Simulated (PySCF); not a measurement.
# CuF₆ (-3): ligand-field states, part 2 of 2

PySCF 2.14.0. Atoms count from 0.

## 6. Ligand-field states: state-averaged CASSCF (axial bond length × 1.1) in water

What the job is given:

```
{"job": {"kind": "lf", "basis": {"metal": "x2c-TZVPall", "ligand": "x2c-SVPall"}, "nevpt": true, "solvent": "water", "reuse": true}, "charge": -3, "metal": "Cu", "open_shell": "d8"}
Cu     0.000000     0.000000     0.000000
F      0.000000     0.000000     2.024000
F      0.000000     0.000000    -2.024000
F      1.840000     0.000000     0.000000
F     -1.840000     0.000000     0.000000
F      0.000000     1.840000     0.000000
F     -0.000000    -1.840000     0.000000
```

Method: state-averaged CASSCF of the metal d shell, SC-NEVPT2 on the averaged canonical orbitals, state-interaction spin-orbit coupling.

The program printed:

```text
basis functions 132, electrons 86, active (8e, 5o)
start from the orbitals of the previous structure
stage 1: DIIS on the effective Fock matrix, level shift 0.30
cycle   1  E = -2250.0036627205  dE = -2.250e+03  max|g| = 1.411e+00
cycle   2  E = -2250.1458327999  dE = -1.422e-01  max|g| = 1.456e-01
cycle   3  E = -2250.0716602239  dE =  7.417e-02  max|g| = 1.158e-01
cycle   4  E = -2249.9670105672  dE =  1.046e-01  max|g| = 1.682e-01
cycle   5  E = -2249.6520774360  dE =  3.149e-01  max|g| = 5.536e-01
cycle   6  E = -2249.5295779008  dE =  1.225e-01  max|g| = 7.002e-01
cycle   7  E = -2249.4523223390  dE =  7.726e-02  max|g| = 8.277e-01
cycle   8  E = -2249.4303079403  dE =  2.201e-02  max|g| = 8.340e-01
cycle   9  E = -2249.4853715543  dE = -5.506e-02  max|g| = 7.127e-01
cycle  10  E = -2249.3746415236  dE =  1.107e-01  max|g| = 8.328e-01
cycle  11  E = -2249.0971505197  dE =  2.775e-01  max|g| = 1.048e+00
cycle  12  E = -2249.0683896182  dE =  2.876e-02  max|g| = 1.088e+00
cycle  13  E = -2249.0977681092  dE = -2.938e-02  max|g| = 1.062e+00
cycle  14  E = -2249.3874860744  dE = -2.897e-01  max|g| = 7.706e-01
cycle  15  E = -2249.4945750495  dE = -1.071e-01  max|g| = 7.149e-01
stage 2: quasi-Newton rotations from the point of smallest gradient
cycle  17  E = -2250.1440992011  dE = -7.244e-02  max|g| = 1.215e-01
cycle  18  E = -2250.1522309409  dE = -8.132e-03  max|g| = 1.533e-01
cycle  20  E = -2250.1553895911  dE = -3.159e-03  max|g| = 1.695e-01
cycle  21  E = -2250.1668366589  dE = -1.145e-02  max|g| = 1.174e-02
cycle  22  E = -2250.1669489998  dE = -1.123e-04  max|g| = 1.747e-03
cycle  23  E = -2250.1669527252  dE = -3.725e-06  max|g| = 6.720e-04
cycle  24  E = -2250.1669534947  dE = -7.696e-07  max|g| = 1.361e-04
cycle  25  E = -2250.1669535234  dE = -2.867e-08  max|g| = 3.519e-05
cycle  26  E = -2250.1669535254  dE = -1.996e-09  max|g| = 6.794e-06
converged average energy = -2250.1669535254

 mult deg   label        CASSCF/cm-1   NEVPT2/cm-1
   3   1   3B1g                0.0           0.0
   1   1   1A1g            16960.6       13616.5
   3   2   3Eg              8225.8       14020.3
   1   1   1B1g            19176.4       17130.0
   3   1   3B2g            11614.9       18686.6
   3   1   3A2g            14987.8       22853.7
   3   2   3Eg             17153.6       27473.8
   1   2   1Eg             26807.9       30684.5
   1   1   1A1g            32504.5       33397.1
   1   1   1A2g            31649.4       34347.0
   1   1   1B2g            30581.4       35986.6
   3   1   3A2g            31355.4       38379.5
   3   2   3Eg             33927.3       40283.0
   1   2   1Eg             37769.3       42944.4
   1   1   1A1g            42747.5       51939.6
   1   2   1Eg             43610.2       52975.3
   1   1   1B1g            44099.2       54129.4
   1   1   1B2g            44942.2       54731.7
   1   1   1A1g            79368.3       79756.8

spin-orbit levels / cm-1
      0.00  x1  3B1g 0.99
      7.69  x2  3B1g 0.99
  12788.53  x1  3Eg 0.52 1A1g 0.48
  13612.03  x1  3Eg 1.00
  14098.97  x2  3Eg 0.99
  14303.12  x1  3Eg 0.91 1B1g 0.08
  14333.78  x1  1A1g 0.51 3Eg 0.47
  14598.48  x1  3Eg 0.99
  17081.14  x1  1B1g 0.77 3B2g 0.14 3Eg 0.08
  18729.73  x2  3B2g 0.99
  18945.32  x1  3B2g 0.83 1B1g 0.14
  22890.41  x1  3A2g 0.92 3Eg 0.06
  22914.96  x2  3A2g 0.97
  27259.15  x1  3Eg 0.99
  27368.54  x1  3Eg 0.91 3A2g 0.05
  27644.76  x2  3Eg 0.94 1Eg 0.03
  27946.24  x1  3Eg 0.99
  28144.55  x1  3Eg 0.97
  30754.61  x2  1Eg 0.94
  33628.78  x1  1A1g 0.97
  34517.85  x1  1A2g 0.99
  35740.99  x1  1B2g 0.91 3Eg 0.09
  38424.14  x1  3A2g 0.96 3Eg 0.04
  38531.09  x2  3A2g 0.95
  40068.80  x1  3Eg 1.00
  40448.41  x1  3Eg 0.91 1B2g 0.09
  40505.72  x2  3Eg 0.97
  40763.85  x1  3Eg 1.00
  40814.10  x1  3Eg 0.96 3A2g 0.04
  43137.37  x2  1Eg 0.99
```

It took 7.2 s on 1 thread of Arm Neoverse V1, shared host; peak memory 0.33 GiB.

In short:

```
             quantity     value
spin-orbit constant ζ  848 cm⁻¹
```

Powder susceptibility:

```
T (K)  χT (cm³ K/mol)  μ(eff)
    2           0.438    1.87
   20           1.176    3.07
  100           1.202    3.10
  300           1.223    3.13
```

## 7. Ligand-field states: state-averaged CASSCF (axial bond length × 1.2) in water

The job, as its differences from that of step 6:

```diff
@@ -2,4 +2,4 @@
 Cu     0.000000     0.000000     0.000000
-F      0.000000     0.000000     2.024000
-F      0.000000     0.000000    -2.024000
+F      0.000000     0.000000     2.208000
+F      0.000000     0.000000    -2.208000
 F      1.840000     0.000000     0.000000
```

With the program's defaults for keys left out, this is: state-averaged CASSCF of the metal d shell, SC-NEVPT2 on the averaged canonical orbitals, state-interaction spin-orbit coupling.

The program printed:

```text
basis functions 132, electrons 86, active (8e, 5o)
start from the orbitals of the previous structure
stage 1: DIIS on the effective Fock matrix, level shift 0.30
cycle   1  E = -2249.8305807159  dE = -2.250e+03  max|g| = 1.585e+00
cycle   2  E = -2250.0318595955  dE = -2.013e-01  max|g| = 2.654e-01
cycle   3  E = -2250.0996386135  dE = -6.778e-02  max|g| = 1.912e-01
cycle   4  E = -2249.9587837304  dE =  1.409e-01  max|g| = 1.993e-01
cycle   5  E = -2249.9609055130  dE = -2.122e-03  max|g| = 2.203e-01
cycle   6  E = -2249.9506252550  dE =  1.028e-02  max|g| = 2.188e-01
cycle   7  E = -2249.9291681708  dE =  2.146e-02  max|g| = 2.353e-01
cycle   8  E = -2249.8806489716  dE =  4.852e-02  max|g| = 2.740e-01
cycle   9  E = -2249.9368101610  dE = -5.616e-02  max|g| = 2.261e-01
cycle  10  E = -2250.0319521884  dE = -9.514e-02  max|g| = 1.638e-01
cycle  11  E = -2250.0579155649  dE = -2.596e-02  max|g| = 1.459e-01
cycle  12  E = -2250.0740690160  dE = -1.615e-02  max|g| = 1.457e-01
cycle  13  E = -2249.9830963936  dE =  9.097e-02  max|g| = 1.971e-01
cycle  14  E = -2249.6904203363  dE =  2.927e-01  max|g| = 5.019e-01
cycle  15  E = -2249.6092047810  dE =  8.122e-02  max|g| = 6.711e-01
stage 2: quasi-Newton rotations from the point of smallest gradient
cycle  17  E = -2250.1163057639  dE = -4.224e-02  max|g| = 9.167e-02
cycle  18  E = -2250.1454294707  dE = -2.912e-02  max|g| = 6.648e-02
cycle  20  E = -2250.1510208231  dE = -5.591e-03  max|g| = 4.511e-02
cycle  21  E = -2250.1518381782  dE = -8.174e-04  max|g| = 1.533e-02
cycle  22  E = -2250.1521441449  dE = -3.060e-04  max|g| = 2.342e-03
cycle  23  E = -2250.1521485324  dE = -4.387e-06  max|g| = 8.596e-04
cycle  24  E = -2250.1521491213  dE = -5.889e-07  max|g| = 2.576e-04
cycle  25  E = -2250.1521491728  dE = -5.156e-08  max|g| = 3.796e-05
cycle  26  E = -2250.1521491743  dE = -1.500e-09  max|g| = 1.085e-05
cycle  27  E = -2250.1521491744  dE = -9.959e-11  max|g| = 4.443e-06
converged average energy = -2250.1521491744

 mult deg   label        CASSCF/cm-1   NEVPT2/cm-1
   3   1   3B1g                0.0           0.0
   1   1   1A1g            14113.3        8640.6
   3   2   3Eg              5944.1       10526.2
   1   1   1B1g            19211.9       17148.2
   3   1   3A2g            12237.9       18334.6
   3   1   3B2g            12007.9       19499.6
   3   2   3Eg             15968.9       26331.5
   1   2   1Eg             24225.7       26801.5
   1   1   1A2g            27940.0       29132.9
   3   1   3A2g            28961.7       35616.3
   1   1   1B2g            30936.5       36806.4
   1   1   1A1g            33628.2       37266.7
   3   2   3Eg             33647.1       39640.4
   1   2   1Eg             38260.4       44488.2
   1   1   1A1g            41152.2       48728.1
   1   2   1Eg             41858.9       49947.4
   1   1   1B1g            42631.5       51973.6
   1   1   1B2g            43700.6       52795.1
   1   1   1A1g            77963.9       77470.8

spin-orbit levels / cm-1
      0.00  x1  3B1g 0.99
     18.54  x2  3B1g 0.99
   8332.41  x1  1A1g 0.83 3Eg 0.16
  10051.71  x1  3Eg 1.00
  10292.34  x1  3Eg 0.82 1A1g 0.15
  10649.82  x2  3Eg 0.99
  11052.81  x1  3Eg 0.98
  11265.61  x1  3Eg 0.99
  17107.47  x1  1B1g 0.89 3B2g 0.08
  18449.49  x2  3A2g 0.98
  18505.94  x1  3A2g 0.96
  19543.73  x2  3B2g 0.98
  19645.75  x1  3B2g 0.89 1B1g 0.08 3Eg 0.03
  26062.55  x2  3Eg 0.58 1Eg 0.41
  26172.90  x1  3Eg 0.97
  26259.75  x1  3Eg 0.97
  26745.85  x1  3Eg 0.99
  26988.54  x1  3Eg 0.96
  27406.85  x2  1Eg 0.58 3Eg 0.39
  29376.15  x1  1A2g 0.97
  35672.64  x1  3A2g 0.95
  35798.81  x2  3A2g 0.97
  36394.80  x1  1B2g 0.83 3Eg 0.17
  37461.67  x1  1A1g 0.93 3A2g 0.04
  39425.40  x1  3Eg 1.00
  39837.38  x2  3Eg 0.99
  40000.65  x1  3Eg 0.83 1B2g 0.17
  40163.14  x1  3Eg 1.00
  40247.95  x1  3Eg 0.95 1A1g 0.04
  44713.62  x2  1Eg 0.99
```

It took 7.4 s on 1 thread of Arm Neoverse V1, shared host; peak memory 0.33 GiB.

In short:

```
             quantity     value
spin-orbit constant ζ  847 cm⁻¹
```

Powder susceptibility:

```
T (K)  χT (cm³ K/mol)  μ(eff)
    2           0.192    1.24
   20           1.123    3.00
  100           1.244    3.15
  300           1.271    3.19
```

## 8. Ligand field across the series

From the NEVPT2 states (cm⁻¹; the spread is that of the fitted one-electron ligand-field levels):

```
step                   setting  ground state     next state  orbital spread  Racah B    ζ  μ(eff), 300 K
   2                  as given          3A2g   1Eg at 16955           14717     1372  846           3.08
   3   axial bond length × 0.9          3B1g  1A1g at 11633           23076     1404  840           3.06
   4  axial bond length × 0.95          3B1g  1A1g at 15587           18340     1392  844           3.07
   5  axial bond length × 1.05          3B1g  1A1g at 15863           15749     1355  847           3.10
   6   axial bond length × 1.1          3B1g  1A1g at 13616           16685     1344  848           3.13
   7   axial bond length × 1.2          3B1g   1A1g at 8641           18342     1340  847           3.19
```

## 9. Results

The summary covers parts 1 to 2.

```
                                                                 quantity       value
           spin-orbit constant ζ (step 2, state-averaged CASSCF in water)    846 cm⁻¹
        ground multiplicity, μ(eff) at 300 K (step 2, 6 donors at 1.84 Å)  3, 3.08 μB
ground multiplicity, μ(eff) at 300 K (step 3, 6 donors at 1.66 to 1.84 Å)  3, 3.06 μB
ground multiplicity, μ(eff) at 300 K (step 4, 6 donors at 1.75 to 1.84 Å)  3, 3.07 μB
ground multiplicity, μ(eff) at 300 K (step 5, 6 donors at 1.84 to 1.93 Å)  3, 3.10 μB
ground multiplicity, μ(eff) at 300 K (step 6, 6 donors at 1.84 to 2.02 Å)  3, 3.13 μB
ground multiplicity, μ(eff) at 300 K (step 7, 6 donors at 1.84 to 2.21 Å)  3, 3.19 μB
```

**Reading.** In step 2, χT goes from 1.16 at 2 K to 1.19 cm³ K/mol at 300 K: nearly flat, so one level governs the whole range. The spread of the ligand-field levels runs from 14717 cm⁻¹ (as given) to 23076 cm⁻¹ (axial bond length × 0.9); μ(eff) at 300 K: 3.06 to 3.19 μB.
